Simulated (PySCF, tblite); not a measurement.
# C₃H₇BrSi₂: geometry, infrared bands and NMR shifts

Aim: predict the infrared bands and NMR shifts of C₃H₇BrSi₂ (`C#C[Si@H](Br)[SiH2]C`).

Programs: tblite 0.8.0 and PySCF 2.14.0, with density-fitted response routines of our own. Each step states its level of theory. These are calculated values for one molecule in the gas phase, unless marked as measured. Atoms are numbered from 0 throughout.

### 1 The molecule as given

13 atoms, charge 0, multiplicity 1; geometry from: force field or distance geometry start.

Bonds of the start (Å): C0–C1 1.19, C1–Si2 1.88, Si2–Br3 2.23, Si2–Si4 2.30, Si4–C5 1.85, C0–H6 1.07, Si2–H7 1.49, Si4–H8 1.48, Si4–H9 1.49, C5–H10 1.09, C5–H11 1.09, C5–H12 1.10.

### 2 Optimising the geometry with GFN2-xTB

The job: settings as JSON, then the geometry in Å.

```
{"job": {"kind": "relax", "xc": "GFN2-xTB", "basis": "xTB"}, "charge": 0, "multiplicity": 1}
C     -2.870600    -0.472800    -1.064800
C     -2.039000     0.239400    -0.592400
Si    -0.709200     1.336400     0.163100
Br     0.151000     2.570800    -1.483700
Si     0.927400     0.047900     1.144500
C      1.659600    -1.079700    -0.129700
H     -3.630700    -1.087700    -1.498800
H     -1.315000     2.264400     1.166500
H      0.368300    -0.758900     2.256400
H      1.989400     0.914100     1.719700
H      2.116900    -0.519900    -0.951000
H      0.907100    -1.750600    -0.553300
H      2.440400    -1.703000     0.326800
```

The run is started by

```bash
OMP_NUM_THREADS=1 python probes_run.py task.json out
```

One launch serves the whole session: the jobs run in the order shown.

Output:

```text
step      E/eV     max force
  0    -475.70416    1.811
  1    -475.68233    4.295
  2    -475.76468    0.387
  3    -475.77358    0.335
  4    -475.78774    0.385
  5    -475.79544    0.300
  6    -475.80738    0.361
  7    -475.81445    0.296
  8    -475.81835    0.184
  9    -475.82028    0.139
 10    -475.82183    0.130
 11    -475.82340    0.103
 12    -475.82471    0.097
 13    -475.82560    0.073
 14    -475.82622    0.075
 15    -475.82672    0.070
 16    -475.82711    0.052
 17    -475.82736    0.054
 18    -475.82755    0.047
 19    -475.82777    0.062
 20    -475.82801    0.060
 21    -475.82821    0.037
 22    -475.82833    0.021
 23    -475.82839    0.023
 24    -475.82844    0.023
 25    -475.82848    0.017
 26    -475.82852    0.016
 27    -475.82856    0.016
 28    -475.82859    0.018
 29    -475.82862    0.018
 30    -475.82866    0.017
 31    -475.82871    0.021
 32    -475.82876    0.024
 33    -475.82881    0.020
 34    -475.82884    0.012
 35    -475.82886    0.014
 36    -475.82888    0.017
 37    -475.82892    0.024
 38    -475.82897    0.026
 39    -475.82901    0.016
 40    -475.82903    0.006
```

Hardware: 1 thread of Arm Neoverse N1, shared host.

Relaxation path: (not every step is listed) (the energy doesn't fall at every step)

| step | energy from step 0 (eV) | largest force (eV/Å) |
| --- | --- | --- |
| 0 | 0.0000 | 1.8109 |
| 1 | 0.0218 | 4.2951 |
| 2 | -0.0605 | 0.3869 |
| 3 | -0.0694 | 0.3350 |
| 4 | -0.0836 | 0.3855 |
| 5 | -0.0913 | 0.3003 |
| 6 | -0.1032 | 0.3609 |
| 7 | -0.1103 | 0.2964 |
| 8 | -0.1142 | 0.1836 |
| 10 | -0.1177 | 0.1304 |
| 12 | -0.1205 | 0.0969 |
| 14 | -0.1221 | 0.0749 |
| 16 | -0.1230 | 0.0522 |
| 18 | -0.1234 | 0.0469 |
| 20 | -0.1239 | 0.0600 |
| 22 | -0.1242 | 0.0212 |
| 24 | -0.1243 | 0.0233 |
| 26 | -0.1244 | 0.0159 |
| 28 | -0.1244 | 0.0183 |
| 30 | -0.1245 | 0.0174 |
| 32 | -0.1246 | 0.0241 |
| 34 | -0.1247 | 0.0124 |
| 35 | -0.1247 | 0.0136 |
| 36 | -0.1247 | 0.0173 |
| 37 | -0.1248 | 0.0235 |
| 38 | -0.1248 | 0.0264 |
| 39 | -0.1248 | 0.0164 |
| 40 | -0.1249 | 0.0065 |

Distances of close pairs at the start and the end, largest changes first:

| bond | before (Å) | after (Å) | change (Å) |
| --- | --- | --- | --- |
| Si4–C5 | 1.852 | 1.896 | +0.044 |
| Si2–Br3 | 2.231 | 2.263 | +0.033 |
| C1–Si2 | 1.882 | 1.850 | -0.032 |
| Si2–H7 | 1.495 | 1.463 | -0.032 |
| Si4–H9 | 1.486 | 1.468 | -0.018 |
| C0–H6 | 1.070 | 1.052 | -0.017 |
| Si2–Si4 | 2.303 | 2.318 | +0.016 |
| Si4–H8 | 1.483 | 1.468 | -0.015 |

The final coordinates are the input of the step that follows.

### 3 Infrared spectrum with GFN2-xTB

The job: settings as JSON, then the geometry in Å.

```
{"job": {"kind": "ir", "xc": "GFN2-xTB", "basis": "xTB"}, "charge": 0, "multiplicity": 1}
C     -2.868929    -0.428686    -1.071241
C     -2.055615     0.276116    -0.534461
Si    -0.732580     1.306269     0.246562
Br     0.053580     2.531581    -1.486510
Si     0.965476     0.037855     1.185287
C      1.696319    -1.110811    -0.134386
H     -3.592957    -1.033762    -1.537155
H     -1.418728     2.323860     1.043092
H      0.385851    -0.748182     2.281658
H      2.020440     0.896085     1.738598
H      2.130067    -0.544073    -0.955096
H      0.934444    -1.764286    -0.553337
H      2.478243    -1.741480     0.280096
```

Output:

```text
mode    cm-1     km/mol
  1       9.4      0.45
  2      67.2      1.90
  3      75.5      1.67
  4      91.0      4.82
  5     137.9      0.11
  6     161.6      2.79
  7     251.0     25.77
  8     260.3     18.82
  9     337.8     30.37
 10     401.2     30.38
 11     466.1      7.28
 12     550.5      0.53
 13     599.1    322.27
 14     646.5    252.10
 15     658.2     58.05
 16     680.1     89.42
 17     684.2     35.53
 18     697.4    163.66
 19     752.5     43.91
 20     788.0    187.87
 21     827.7     58.46
 22     834.6    256.50
 23    1373.5     11.06
 24    1479.2      0.31
 25    1482.0      1.67
 26    2200.0     34.37
 27    2212.6    452.07
 28    2216.4    181.84
 29    2242.7    286.79
 30    3022.9     20.78
 31    3026.0     29.96
 32    3032.3     10.47
 33    3355.2      0.32
```

The strongest bands and the atoms that carry them (share of the mass-weighted mode):

| cm⁻¹ | km/mol | atoms |
| --- | --- | --- |
| 599 | 322.3 | H7 74 % |
| 646 | 252.1 | H7 33 %, H8 24 %, H9 21 % |
| 697 | 163.7 | Si2 36 %, H7 19 %, C0 16 %, H6 16 % |
| 788 | 187.9 | H8 42 %, H9 41 % |
| 835 | 256.5 | H12 38 %, H10 17 %, C5 15 % |
| 2213 | 452.1 | H8 73 %, H9 23 % |
| 2216 | 181.8 | H9 73 %, H8 23 % |
| 2243 | 286.8 | H7 96 % |

### 4 Nuclear shieldings: PBE0/pcSseg-1

The job, as its differences from that of step 3:

```diff
@@ -1,2 +1,2 @@
-{"job": {"kind": "ir", "xc": "GFN2-xTB", "basis": "xTB"}, "charge": 0, "multiplicity": 1}
+{"job": {"kind": "nmr", "xc": "PBE0", "basis": "pcSseg-1"}, "charge": 0, "multiplicity": 1}
 C     -2.868929    -0.428686    -1.071241
```

Level: GIAO PBE0/pcSseg-1 NMR shielding, non-relativistic, gas phase.

Output:

```text
coarse grid: 53000 points
cycle   1  E = -3270.6008057820  dE = -8.502e-01  |g| = 8.052e-01  |ddm| = 3.436e+00
cycle   2  E = -3270.5912914197  dE =  9.514e-03  |g| = 5.737e-01  |ddm| = 1.050e+00
cycle   3  E = -3270.6578038415  dE = -6.651e-02  |g| = 1.609e-01  |ddm| = 6.750e-01
cycle   4  E = -3270.6645071635  dE = -6.703e-03  |g| = 4.246e-02  |ddm| = 1.713e-01
cycle   5  E = -3270.6646977167  dE = -1.906e-04  |g| = 2.601e-02  |ddm| = 4.272e-02
cycle   6  E = -3270.6648733939  dE = -1.757e-04  |g| = 3.182e-03  |ddm| = 1.876e-02
cycle   7  E = -3270.6648754376  dE = -2.044e-06  |g| = 8.676e-04  |ddm| = 4.177e-03
final grid: 108160 points
cycle   8  E = -3270.6649071029  dE =  1.065e-09  |g| = 9.985e-04  |ddm| = 2.920e-03
cycle   9  E = -3270.6649070291  dE =  7.380e-08  |g| = 1.175e-03  |ddm| = 2.637e-03
cycle  10  E = -3270.6649073707  dE = -3.417e-07  |g| = 1.224e-04  |ddm| = 1.331e-03
cycle  11  E = -3270.6649073744  dE = -3.673e-09  |g| = 3.551e-05  |ddm| = 1.087e-04
cycle  12  E = -3270.6649073747  dE = -3.060e-10  |g| = 5.558e-06  |ddm| = 2.840e-05
converged SCF energy = -3270.6649073747

GIAO shielding tensors (ppm)
atom      isotropic    diamagn.    paramagn.     s11        s22        s33       span
  0 C       78.432     259.967    -181.535     -3.001      5.268    233.028    236.029
  1 C       98.751     261.748    -162.997     -5.781     10.498    291.536    297.318
  2 Si     379.792     877.641    -497.848    328.431    385.175    425.771     97.339
  3 Br    2712.246    3124.955    -412.709   2434.042   2815.239   2887.458    453.415
  4 Si     422.969     880.093    -457.125    400.578    412.681    455.647     55.068
  5 C      199.063     253.508     -54.445    193.442    201.348    202.399      8.957
  6 H       29.338      32.829      -3.491     24.350     24.601     39.062     14.712
  7 H       25.982      26.439      -0.457     21.839     24.043     32.063     10.224
  8 H       27.731      29.116      -1.385     24.356     25.407     33.431      9.075
  9 H       27.751      28.652      -0.901     24.381     25.609     33.263      8.882
 10 H       31.161      30.994       0.168     25.577     30.164     37.742     12.165
 11 H       31.290      32.259      -0.969     26.123     29.456     38.290     12.167
 12 H       31.282      28.690       2.592     26.097     27.648     40.102     14.005
```

Wall time 46 s (1 thread of Arm Neoverse N1, shared host); peak memory 0.84 GiB.

Shifts follow as δ = σ(reference) − σ, with reference shieldings (ppm) from runs at the same level and on the same kind of geometry: ¹H TMS 31.72, ¹³C TMS 186.9, ²⁹Si TMS 349.2, ⁷⁹Br HBr 2622. The references are single molecules in the gas phase. Atoms listed in one row are averaged.

| atoms | environment | σ (ppm) | δ (ppm) | δ scaled to CDCl3 |
| --- | --- | --- | --- | --- |
| C0 | terminal alkyne carbon | 78.4 | 108.5 | 104.0 |
| C1 | alkyne carbon | 98.8 | 88.2 | 84.1 |
| C5 | methyl carbon bonded to Si | 199.1 | -12.1 | -13.8 |
| H7 | hydrogen on a silicon bonded to C, Br, Si | 25.98 | 5.74 | – |
| H8 | hydrogen on a silicon bonded to C, Si | 27.73 | 3.99 | – |
| H9 | hydrogen on a silicon bonded to C, Si | 27.75 | 3.97 | – |
| H6 | hydrogen on a terminal alkyne carbon | 29.34 | 2.38 | 2.35 |
| H10, H11, H12 | hydrogen on a methyl carbon bonded to Si | 31.24 | 0.47 | 0.55 |
| Si2 | silicon bonded to C, Br, Si, H | 379.8 | -30.6 | – |
| Si4 | silicon bonded to C, Si, 2 H | 423.0 | -73.8 | – |
| Br3 | bromine bonded to Si | 2712 | -90 | – |

The scaled column applies a straight-line fit of computed shieldings to shifts measured in CDCl3, with any fitted terms for Cl, Br or S neighbours (root-mean-square error 0.16 ppm for H, 1.9 ppm for C).

The run also stored atomic charges by several schemes (e):

| atoms | Mulliken | IAO | Hirshfeld | ESP fit |
| --- | --- | --- | --- | --- |
| C0 | -0.19 | -0.18 | -0.07 | -0.42 |
| C1 | -0.18 | -0.33 | -0.16 | 0.05 |
| Si2 | 0.63 | 0.59 | 0.28 | -0.04 |
| Br3 | -0.37 | -0.27 | -0.13 | -0.14 |
| Si4 | 0.33 | 0.49 | 0.27 | 0.56 |
| C5 | -0.62 | -0.70 | -0.20 | -0.69 |

Mayer bond orders: C0–C1 2.56, C1–Si2 0.91, Si2–Br3 0.89, Si2–Si4 0.89, Si4–C5 0.96.

### 5 Summary of results

| quantity | value |
| --- | --- |
| strongest single infrared mode (GFN2-xTB) | 2213 cm⁻¹, 452 km/mol |
| zero-point energy (GFN2-xTB) | 50.9 kcal/mol |
| ¹³C shifts against TMS (PBE0/pcSseg-1) | 108.5, 88.2, -12.1 ppm |
| ¹H shifts against TMS (PBE0/pcSseg-1, means over atoms taken as alike) | 5.74, 3.99, 3.97, 2.38, 0.47 ppm |
| ²⁹Si shifts against TMS (PBE0/pcSseg-1) | -30.6, -73.8 ppm |
| ⁷⁹Br shifts against HBr (PBE0/pcSseg-1) | -90 ppm |

What this shows: Relaxing lowered the energy by 0.125 eV in 40 steps; the close pair that moved most is Si4–C5, from 1.852 to 1.896 Å. All 33 modes are real, so the xTB geometry is a minimum. GFN2-xTB is a fitted tight-binding method: band positions and strengths are rough. Its intensities can rank the bands wrongly. At PBE0/pcSseg-1: The widest tensor belongs to Br3: span 453 ppm, with a paramagnetic part of -413 ppm. Spin-orbit coupling is left out, which matters for shieldings and couplings at and beside the heavy atoms.
